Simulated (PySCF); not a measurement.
# Rb: the SCF solver's settings

The same problem is solved with other solver options, one edit a run.

The runs use PySCF 2.14.0; each script names its method and basis.

5 further runs of the same task are left out: 2 for a known fault of the program, 3 that didn't finish.

### Step 1. The atom

Rb: 1 atom, charge 0, spin multiplicity 2.

### Step 2. The base run

Input file input.py:

```python
from pyscf import gto, scf, mcscf, mrpt

mol = gto.M(
    atom='Rb 0 0 0',
    basis='ano-rcc-vdzp',
    charge=0,
    spin=1,
    verbose=4,
)
mf = scf.ROHF(mol)
mf = mf.sfx2c1e()
mf.kernel()
mc = mcscf.CASSCF(mf, 5, 3)
mc.kernel()
mc.analyze()
mrpt.NEVPT(mc).kernel()
mf.dip_moment()
print('orbital energies (hartree):', mf.mo_energy[..., max(0, mol.nelec[1]-3):mol.nelec[0]+3].round(4))
```

Command:

```bash
$ OMP_NUM_THREADS=1 python input.py
```

Its log is not repeated here.

Base result: E(SCF) = -2979.072450 Eh, 6 cycles, E(CAS) − E(SCF) = -0.01531 Eh, NEVPT2 = -0.14598 Eh.

### Step 3. Level shift 0.1 hartree

Run 1 changes level shift: none → 0.1 hartree.

input.py, as its differences from that of step 2:

```diff
@@ -11,2 +11,3 @@
 mf = mf.sfx2c1e()
+mf.level_shift = 0.1
 mf.kernel()
```

Command:

```bash
$ OMP_NUM_THREADS=1 python input.py
```

Output:

```text
PySCF version 2.14.0

[INPUT] verbose = 4
[INPUT] num. atoms = 1
[INPUT] num. electrons = 37
[INPUT] charge = 0
[INPUT] spin (= nelec alpha-beta = 2S) = 1
[INPUT] symmetry False subgroup None
[INPUT] Mole.unit = angstrom
[INPUT] Symbol           X                Y                Z      unit          X                Y                Z       unit  Magmom
[INPUT]  1 Rb     0.000000000000   0.000000000000   0.000000000000 AA    0.000000000000   0.000000000000   0.000000000000 Bohr   0.0

nuclear repulsion = 0
number of shells = 3
number of NR pGTOs = 135
number of NR cGTOs = 31
basis = ano-rcc-vdzp
ecp = {}

******** <class 'pyscf.x2c.sfx2c1e.sfX2C1eROHF'> ********
method = sfX2C1eROHF
initial guess = minao
damping factor = 0
level_shift factor = 0.1
DIIS = <class 'pyscf.scf.diis.CDIIS'>
diis_start_cycle = 1
diis_space = 8
diis_damp = 0
SCF conv_tol = 1e-09
SCF conv_tol_grad = None
SCF max_cycles = 50
direct_scf = True
direct_scf_tol = 1e-13
num. doubly occ = 18  num. singly occ = 1

******** <class 'pyscf.x2c.sfx2c1e.SpinFreeX2CHelper'> ********
approx = 1e
xuncontract = 1
Set gradient conv threshold to 3.16228e-05
init E= -2979.03134782264
  HOMO = -0.00812299789532589  LUMO = 0.131381740614574  gap/eV = 3.79612
cycle= 1 E= -2979.07217858416  delta_E= -0.0408  |g|= 0.0119  |ddm|= 0.708
  HOMO = -0.00930416665786993  LUMO = 0.130485010247077  gap/eV = 3.80386
cycle= 2 E= -2979.07243188817  delta_E= -0.000253  |g|= 0.004  |ddm|= 0.0276
  HOMO = -0.00836326089177708  LUMO = 0.131088817550037  gap/eV = 3.79468
cycle= 3 E= -2979.07244867345  delta_E= -1.68e-05  |g|= 0.000996  |ddm|= 0.00651
  HOMO = -0.00804324974079074  LUMO = 0.131309970398875  gap/eV = 3.79199
cycle= 4 E= -2979.07245023294  delta_E= -1.56e-06  |g|= 0.000152  |ddm|= 0.00243
  HOMO = -0.00804539927406178  LUMO = 0.131310945621136  gap/eV = 3.79208
cycle= 5 E= -2979.07245025845  delta_E= -2.55e-08  |g|= 1.98e-05  |ddm|= 0.000305
  HOMO = -0.00804641850514565  LUMO = 0.131310608622092  gap/eV = 3.79210
cycle= 6 E= -2979.07245025881  delta_E= -3.58e-10  |g|= 2.56e-06  |ddm|= 3.35e-05
  HOMO = -0.0580466017339675  LUMO = 0.0313105130901251  gap/eV = 2.43153
Extra cycle  E= -2979.07245025881  delta_E= -2.73e-12  |g|= 4.93e-07  |ddm|= 3.44e-06
converged SCF energy = -2979.07245025881

******** <class 'pyscf.mcscf.mc1step.CASSCF'> ********
CAS (2e+1e, 5o), ncore = 17, nvir = 9
max_cycle_macro = 50
max_cycle_micro = 4
conv_tol = 1e-07
conv_tol_grad = None
orbital rotation max_stepsize = 0.02
orbital rotation threshold for CI restart = 0.01
augmented hessian ah_max_cycle = 30
augmented hessian ah_conv_tol = 1e-12
augmented hessian ah_linear dependence = 1e-14
augmented hessian ah_level shift = 1e-08
augmented hessian ah_start_tol = 2.5
augmented hessian ah_start_cycle = 3
augmented hessian ah_grad_trust_region = 3
kf_trust_region = 3
kf_interval = 4
ci_response_space = 4
ci_grad_trust_region = 3
with_dep4 0
natorb = False
canonicalization = True
sorting_mo_energy = False
ao2mo_level = 2
internal_rotation = False
******** <class 'pyscf.fci.direct_spin1.FCISolver'> ********
max. cycles = 50
conv_tol = 1e-08
davidson only = False
linear dependence = 1e-12
level shift = 0.001
max iter space = 12
nroots = 1
pspace_size = 400
spin = None
CASCI E = -2979.07251289080  S^2 = 0.7500000
Set conv_tol_grad to 0.000316228
macro iter   1 ( 21 JK    4 micro), CASSCF E = -2979.07288649197  dE = -3.73601176e-04  S^2 = 0.7500000
               |grad[o]|=0.000327  |grad[c]|=0.00634  |ddm|=0.00244  |maxRot[o]|=0.296
macro iter   2 ( 21 JK    4 micro), CASSCF E = -2979.07406108909  dE = -1.17459712e-03  S^2 = 0.7500000
               |grad[o]|=0.00157  |grad[c]|=0.00614  |ddm|=0.00233  |maxRot[o]|=0.309
macro iter   3 ( 21 JK    4 micro), CASSCF E = -2979.07466902729  dE = -6.07938200e-04  S^2 = 0.7500000
               |grad[o]|=0.00208  |grad[c]|=0.00118  |ddm|=0.000648  |maxRot[o]|=0.243
macro iter   4 ( 21 JK    4 micro), CASSCF E = -2979.07532544600  dE = -6.56418707e-04  S^2 = 0.7500000
               |grad[o]|=0.000456  |grad[c]|=0.00474  |ddm|=0.000641  |maxRot[o]|=0.227
macro iter   5 ( 21 JK    4 micro), CASSCF E = -2979.07844891617  dE = -3.12347017e-03  S^2 = 0.7500000
               |grad[o]|=0.00244  |grad[c]|=0.014  |ddm|=0.00989  |maxRot[o]|=0.308
macro iter   6 ( 21 JK    4 micro), CASSCF E = -2979.08191548784  dE = -3.46657167e-03  S^2 = 0.7500000
               |grad[o]|=0.00702  |grad[c]|=0.00917  |ddm|=0.00533  |maxRot[o]|=0.238
macro iter   7 ( 21 JK    4 micro), CASSCF E = -2979.08266544391  dE = -7.49956072e-04  S^2 = 0.7500000
               |grad[o]|=0.00554  |grad[c]|=0.00397  |ddm|=0.00135  |maxRot[o]|=0.309
macro iter   8 ( 21 JK    4 micro), CASSCF E = -2979.08355248277  dE = -8.87038866e-04  S^2 = 0.7500000
               |grad[o]|=0.00367  |grad[c]|=0.00703  |ddm|=0.00134  |maxRot[o]|=0.311
macro iter   9 ( 21 JK    4 micro), CASSCF E = -2979.08600679483  dE = -2.45431206e-03  S^2 = 0.7500000
               |grad[o]|=0.00288  |grad[c]|=0.0117  |ddm|=0.00275  |maxRot[o]|=0.279
macro iter  10 ( 21 JK    4 micro), CASSCF E = -2979.08722812155  dE = -1.22132671e-03  S^2 = 0.7500000
               |grad[o]|=0.00275  |grad[c]|=0.00649  |ddm|=0.00226  |maxRot[o]|=0.307
macro iter  11 ( 19 JK    4 micro), CASSCF E = -2979.08775637957  dE = -5.28258028e-04  S^2 = 0.7500000
               |grad[o]|=0.00201  |grad[c]|=0.00534  |ddm|=0.00223  |maxRot[o]|=0.255
macro iter  12 (  7 JK    2 micro), CASSCF E = -2979.08776021993  dE = -3.84035229e-06  S^2 = 0.7500000
               |grad[o]|=0.000638  |grad[c]|=0.000436  |ddm|=3.64e-05  |maxRot[o]|=0.0219
macro iter  13 (  3 JK    1 micro), CASSCF E = -2979.08776029119  dE = -7.12689143e-08  S^2 = 0.7500000
               |grad[o]|=3.83e-05  |grad[c]|=0.00018  |ddm|=7.95e-06  |maxRot[o]|=0.00265
1-step CASSCF converged in  13 macro (239 JK  47 micro) steps
CASSCF canonicalization
Density matrix diagonal elements [1.98490877 0.99999879 0.0066065  0.00434545 0.00414049]
CASSCF energy = -2979.08776029119
CASCI E = -2979.08776029119  E(CI) = -2.75195487257088  S^2 = 0.7500000
Natural occ [1.98490907 1.         0.00700525 0.00404285 0.00404283]
Natural orbital (expansion on meta-Lowdin AOs) in CAS space
               #1        #2        #3        #4        #5
0 Rb 1s          0.00000  -0.00003  -0.00000  -0.00000   0.00000
0 Rb 2s         -0.00000  -0.00028   0.00000  -0.00000   0.00000
0 Rb 3s          0.00000  -0.00128  -0.00002  -0.00000  -0.00000
0 Rb 4s          0.00007  -0.00797  -0.00361  -0.00000   0.00000
0 Rb 5s          0.00000   0.99997   0.00000   0.00000   0.00000
0 Rb 6s          0.00000   0.00095   0.04925   0.00003  -0.00008
0 Rb 2px         0.00060  -0.00000  -0.00000  -0.00000  -0.00000
0 Rb 2py        -0.00106  -0.00000   0.00000  -0.00000   0.00000
0 Rb 2pz        -0.00006  -0.00000   0.00000   0.00000   0.00000
0 Rb 3px        -0.00332   0.00000  -0.00000  -0.00000   0.00000
0 Rb 3py         0.00586   0.00000  -0.00000   0.00000  -0.00000
0 Rb 3pz         0.00034   0.00000  -0.00000   0.00000  -0.00000
0 Rb 4px        -0.49167   0.00000  -0.00000  -0.00000  -0.00000
0 Rb 4py         0.86930  -0.00000   0.00000   0.00000   0.00000
0 Rb 4pz         0.05032   0.00002  -0.00000   0.00000   0.00000
0 Rb 5px         0.00062   0.00009   0.00010   0.00008  -0.00065
0 Rb 5py        -0.00110   0.00009  -0.00005  -0.00010   0.00102
0 Rb 5pz        -0.00006   0.00006  -0.00014  -0.00001   0.00005
0 Rb 6px        -0.00019   0.00001  -0.00011  -0.00006   0.00134
0 Rb 6py         0.00034  -0.00001   0.00023   0.00023  -0.00236
0 Rb 6pz         0.00002  -0.00001   0.00013  -0.00002  -0.00008
0 Rb 3dxy        0.00001  -0.00001   0.00016  -0.00005  -0.00003
0 Rb 3dyz        0.00002   0.00000  -0.00002   0.00004  -0.00009
0 Rb 3dz^2       0.00000  -0.00001   0.00011   0.00000  -0.00001
0 Rb 3dxz       -0.00001  -0.00000   0.00001  -0.00003   0.00005
0 Rb 3dx2-y2    -0.00001  -0.00001   0.00009   0.00009   0.00004
0 Rb 4dxy        0.00000  -0.00006   0.73941  -0.44734  -0.25806
0 Rb 4dyz        0.00000   0.00001  -0.07569   0.34628  -0.79421
0 Rb 4dz^2      -0.00000  -0.00004   0.49562   0.03705  -0.07873
0 Rb 4dxz       -0.00000  -0.00000   0.04280  -0.24807   0.42450
0 Rb 4dx2-y2    -0.00000  -0.00003   0.44456   0.78554   0.34091
<mo_coeff-mcscf|mo_coeff-hf>  1      1        1.00000000
<mo_coeff-mcscf|mo_coeff-hf>  2      2        1.00000000
<mo_coeff-mcscf|mo_coeff-hf>  3      5        0.98717002
<mo_coeff-mcscf|mo_coeff-hf>  4      4        0.98148111
<mo_coeff-mcscf|mo_coeff-hf>  5      3        0.99400531
<mo_coeff-mcscf|mo_coeff-hf>  6      6        1.00000000
<mo_coeff-mcscf|mo_coeff-hf>  7      7        0.52734965
<mo_coeff-mcscf|mo_coeff-hf>  7      8        0.79402361
<mo_coeff-mcscf|mo_coeff-hf>  8      8        0.40064030
<mo_coeff-mcscf|mo_coeff-hf>  8      9        0.91273414
<mo_coeff-mcscf|mo_coeff-hf>  9      7        0.84586412
<mo_coeff-mcscf|mo_coeff-hf>  9      8       -0.45714942
<mo_coeff-mcscf|mo_coeff-hf>  10     11       0.42607436
<mo_coeff-mcscf|mo_coeff-hf>  10     13       0.82687281
<mo_coeff-mcscf|mo_coeff-hf>  11     14       0.99704682
<mo_coeff-mcscf|mo_coeff-hf>  12     11       0.48827599
<mo_coeff-mcscf|mo_coeff-hf>  12     12       0.84314173
<mo_coeff-mcscf|mo_coeff-hf>  13     11       0.62560926
<mo_coeff-mcscf|mo_coeff-hf>  13     12      -0.48751003
<mo_coeff-mcscf|mo_coeff-hf>  13     13      -0.49695366
<mo_coeff-mcscf|mo_coeff-hf>  14     10       0.86164934
<mo_coeff-mcscf|mo_coeff-hf>  14     11      -0.43189769
<mo_coeff-mcscf|mo_coeff-hf>  15     15       0.99999352
<mo_coeff-mcscf|mo_coeff-hf>  16     17       0.92377615
<mo_coeff-mcscf|mo_coeff-hf>  17     16       0.92325128
<mo_coeff-mcscf|mo_coeff-hf>  18     18       0.99780150
<mo_coeff-mcscf|mo_coeff-hf>  19     19       0.99999927
<mo_coeff-mcscf|mo_coeff-hf>  20     25       0.65316599
<mo_coeff-mcscf|mo_coeff-hf>  20     26       0.42743516
<mo_coeff-mcscf|mo_coeff-hf>  20     28       0.48414594
<mo_coeff-mcscf|mo_coeff-hf>  21     24      -0.73197509
<mo_coeff-mcscf|mo_coeff-hf>  21     28      -0.49869083
<mo_coeff-mcscf|mo_coeff-hf>  22     24       0.62124023
<mo_coeff-mcscf|mo_coeff-hf>  22     26       0.45847035
<mo_coeff-mcscf|mo_coeff-hf>  22     28      -0.62978811
<mo_coeff-mcscf|mo_coeff-hf>  23     21      -0.80275266
<mo_coeff-mcscf|mo_coeff-hf>  23     22       0.44291726
<mo_coeff-mcscf|mo_coeff-hf>  24     20      -0.73368908
<mo_coeff-mcscf|mo_coeff-hf>  24     22       0.67941241
<mo_coeff-mcscf|mo_coeff-hf>  25     20      -0.54980987
<mo_coeff-mcscf|mo_coeff-hf>  25     21      -0.59622703
<mo_coeff-mcscf|mo_coeff-hf>  25     22      -0.58499778
<mo_coeff-mcscf|mo_coeff-hf>  26     23       0.99878621
<mo_coeff-mcscf|mo_coeff-hf>  27     25      -0.63971829
<mo_coeff-mcscf|mo_coeff-hf>  27     26       0.68335532
<mo_coeff-mcscf|mo_coeff-hf>  28     27       0.91871460
<mo_coeff-mcscf|mo_coeff-hf>  29     29       0.96890529
<mo_coeff-mcscf|mo_coeff-hf>  30     30      -0.57204275
<mo_coeff-mcscf|mo_coeff-hf>  30     31       0.78598672
<mo_coeff-mcscf|mo_coeff-hf>  31     30       0.81706376
<mo_coeff-mcscf|mo_coeff-hf>  31     31       0.57112539
** Largest CI components **
  [alpha occ-orbitals] [beta occ-orbitals]            CI coefficient
  [0 1]                [0]                            -0.996219349191
 ** Mulliken pop on meta-lowdin orthogonal AOs  **
 ** Mulliken pop  **
pop of  0 Rb 1s           2.00000
pop of  0 Rb 2s           2.00000
pop of  0 Rb 3s           2.00000
pop of  0 Rb 4s           1.99991
pop of  0 Rb 5s           1.00006
pop of  0 Rb 6s           0.00002
pop of  0 Rb 2px          2.00000
pop of  0 Rb 2py          2.00000
pop of  0 Rb 2pz          2.00000
pop of  0 Rb 3px          2.00000
pop of  0 Rb 3py          2.00000
pop of  0 Rb 3pz          2.00000
pop of  0 Rb 4px          1.99634
pop of  0 Rb 4py          1.98859
pop of  0 Rb 4pz          1.99994
pop of  0 Rb 5px          0.00001
pop of  0 Rb 5py          0.00001
pop of  0 Rb 5pz          0.00002
pop of  0 Rb 6px          0.00000
pop of  0 Rb 6py          0.00000
pop of  0 Rb 6pz          0.00000
pop of  0 Rb 3dxy         2.00000
pop of  0 Rb 3dyz         2.00000
pop of  0 Rb 3dz^2        2.00000
pop of  0 Rb 3dxz         2.00000
pop of  0 Rb 3dx2-y2      2.00000
pop of  0 Rb 4dxy         0.00492
pop of  0 Rb 4dyz         0.00308
pop of  0 Rb 4dz^2        0.00176
pop of  0 Rb 4dxz         0.00099
pop of  0 Rb 4dx2-y2      0.00435
 ** Mulliken atomic charges  **
charge of    0Rb =     -0.00000
Mulliken spin population analysis on meta-Lowdin AOs:
 ** Mulliken pop on meta-lowdin orthogonal AOs  **
 ** Mulliken pop  **
pop of  0 Rb 1s           0.00000
pop of  0 Rb 2s           0.00000
pop of  0 Rb 3s           0.00000
pop of  0 Rb 4s           0.00006
pop of  0 Rb 5s           0.99993
pop of  0 Rb 6s           0.00000
pop of  0 Rb 2px          0.00000
pop of  0 Rb 2py          0.00000
pop of  0 Rb 2pz          0.00000
pop of  0 Rb 3px          0.00000
pop of  0 Rb 3py          0.00000
pop of  0 Rb 3pz          0.00000
pop of  0 Rb 4px          0.00000
pop of  0 Rb 4py          0.00000
pop of  0 Rb 4pz          0.00000
pop of  0 Rb 5px          0.00000
pop of  0 Rb 5py          0.00000
pop of  0 Rb 5pz          0.00000
pop of  0 Rb 6px          0.00000
pop of  0 Rb 6py          0.00000
pop of  0 Rb 6pz          0.00000
pop of  0 Rb 3dxy         0.00000
pop of  0 Rb 3dyz         0.00000
pop of  0 Rb 3dz^2        0.00000
pop of  0 Rb 3dxz         0.00000
pop of  0 Rb 3dx2-y2      0.00000
pop of  0 Rb 4dxy         0.00000
pop of  0 Rb 4dyz         0.00000
pop of  0 Rb 4dz^2        0.00000
pop of  0 Rb 4dxz         0.00000
pop of  0 Rb 4dx2-y2      0.00000
 ** Mulliken atomic charges  **
charge of    0Rb =     36.00000
spop of 0 Rb 1s         0.00000
spop of 0 Rb 2s         0.00000
spop of 0 Rb 3s         0.00000
spop of 0 Rb 4s         0.00006
spop of 0 Rb 5s         0.99993
spop of 0 Rb 6s         0.00000
spop of 0 Rb 2px        0.00000
spop of 0 Rb 2py        0.00000
spop of 0 Rb 2pz        0.00000
spop of 0 Rb 3px        0.00000
spop of 0 Rb 3py        0.00000
spop of 0 Rb 3pz        0.00000
spop of 0 Rb 4px        0.00000
spop of 0 Rb 4py        0.00000
spop of 0 Rb 4pz        0.00000
spop of 0 Rb 5px        0.00000
spop of 0 Rb 5py        0.00000
spop of 0 Rb 5pz        0.00000
spop of 0 Rb 6px        0.00000
spop of 0 Rb 6py        0.00000
spop of 0 Rb 6pz        0.00000
spop of 0 Rb 3dxy       0.00000
spop of 0 Rb 3dyz       0.00000
spop of 0 Rb 3dz^2      0.00000
spop of 0 Rb 3dxz       0.00000
spop of 0 Rb 3dx2-y2    0.00000
spop of 0 Rb 4dxy       0.00000
spop of 0 Rb 4dyz       0.00000
spop of 0 Rb 4dz^2      0.00000
spop of 0 Rb 4dxz       0.00000
spop of 0 Rb 4dx2-y2    0.00000
Mulliken atomic spins:
spin of  0Rb =      1.00000

******** <class 'pyscf.mrpt.nevpt2.NEVPT'> ********
NEVPT2 (2e+1e, 5o), ncore = 17, nvir = 9
root = 0
Natural occ [1.98490907 1.         0.00700525 0.00404285 0.00404283]
Natural orbital (expansion on meta-Lowdin AOs) in CAS space
               #1        #2        #3        #4        #5
0 Rb 1s          0.00000  -0.00003  -0.00000  -0.00000   0.00000
0 Rb 2s         -0.00000  -0.00028   0.00000  -0.00000   0.00000
0 Rb 3s          0.00000  -0.00128  -0.00002  -0.00000  -0.00000
0 Rb 4s          0.00007  -0.00797  -0.00361  -0.00000   0.00000
0 Rb 5s          0.00000   0.99997   0.00000   0.00000   0.00000
0 Rb 6s          0.00000   0.00095   0.04925   0.00003  -0.00008
0 Rb 2px         0.00060  -0.00000  -0.00000  -0.00000  -0.00000
0 Rb 2py        -0.00106  -0.00000   0.00000  -0.00000   0.00000
0 Rb 2pz        -0.00006  -0.00000   0.00000   0.00000   0.00000
0 Rb 3px        -0.00332   0.00000  -0.00000  -0.00000   0.00000
0 Rb 3py         0.00586   0.00000  -0.00000   0.00000  -0.00000
0 Rb 3pz         0.00034   0.00000  -0.00000   0.00000  -0.00000
0 Rb 4px        -0.49167   0.00000  -0.00000  -0.00000  -0.00000
0 Rb 4py         0.86930  -0.00000   0.00000   0.00000   0.00000
0 Rb 4pz         0.05032   0.00002  -0.00000   0.00000   0.00000
0 Rb 5px         0.00062   0.00009   0.00010   0.00008  -0.00065
0 Rb 5py        -0.00110   0.00009  -0.00005  -0.00010   0.00102
0 Rb 5pz        -0.00006   0.00006  -0.00014  -0.00001   0.00005
0 Rb 6px        -0.00019   0.00001  -0.00011  -0.00006   0.00134
0 Rb 6py         0.00034  -0.00001   0.00023   0.00023  -0.00236
0 Rb 6pz         0.00002  -0.00001   0.00013  -0.00002  -0.00008
0 Rb 3dxy        0.00001  -0.00001   0.00016  -0.00005  -0.00003
0 Rb 3dyz        0.00002   0.00000  -0.00002   0.00004  -0.00009
0 Rb 3dz^2       0.00000  -0.00001   0.00011   0.00000  -0.00001
0 Rb 3dxz       -0.00001  -0.00000   0.00001  -0.00003   0.00005
0 Rb 3dx2-y2    -0.00001  -0.00001   0.00009   0.00009   0.00004
0 Rb 4dxy        0.00000  -0.00006   0.73941  -0.44734  -0.25806
0 Rb 4dyz        0.00000   0.00001  -0.07569   0.34628  -0.79421
0 Rb 4dz^2      -0.00000  -0.00004   0.49562   0.03705  -0.07873
0 Rb 4dxz       -0.00000  -0.00000   0.04280  -0.24807   0.42450
0 Rb 4dx2-y2    -0.00000  -0.00003   0.44456   0.78554   0.34091
<CAS-nat-orb|mo-hf>  18     18       0.99780157
<CAS-nat-orb|mo-hf>  19     19       0.99999996
<CAS-nat-orb|mo-hf>  20     25       0.71187824
<CAS-nat-orb|mo-hf>  20     26       0.41387536
<CAS-nat-orb|mo-hf>  20     28       0.40509577
<CAS-nat-orb|mo-hf>  21     26       0.56012902
<CAS-nat-orb|mo-hf>  21     28      -0.76653518
<CAS-nat-orb|mo-hf>  22     24      -0.89959272
Sr    (-1)',   E = -0.00246561935390
Si    (+1)',   E = -0.01843888423026
Sijrs (0)  ,   E = -0.04928020626026
Sijr  (+1) ,   E = -0.01949464350423
Srsi  (-1) ,   E = -0.01216848381127
Srs   (-2) ,   E = -0.00173114949625
Sij   (+2) ,   E = -0.01451330673173
Sir   (0)' ,   E = -0.02789083626129
Nevpt2 Energy = -0.145983129649177
Dipole moment(X, Y, Z, Debye): -0.00000, -0.00000, -0.00000
orbital energies (hartree): [-0.8071 -0.8071 -0.8071 -0.058   0.0313  0.0313  0.0313]
```

Wall time 3.8 s (1 thread of Intel Xeon Platinum 8488C, shared host); peak memory 0.13 GiB.

Result: E(SCF) = -2979.072450 Eh (no change), 6 cycles, E(CAS) − E(SCF) = -0.01531 Eh, NEVPT2 = -0.14598 Eh.

Natural occupations of the active orbitals: 1.98, 1.00, 0.01, 0.00, 0.00. All lie within 0.1 of a whole number.

[end of part 1 of 2]
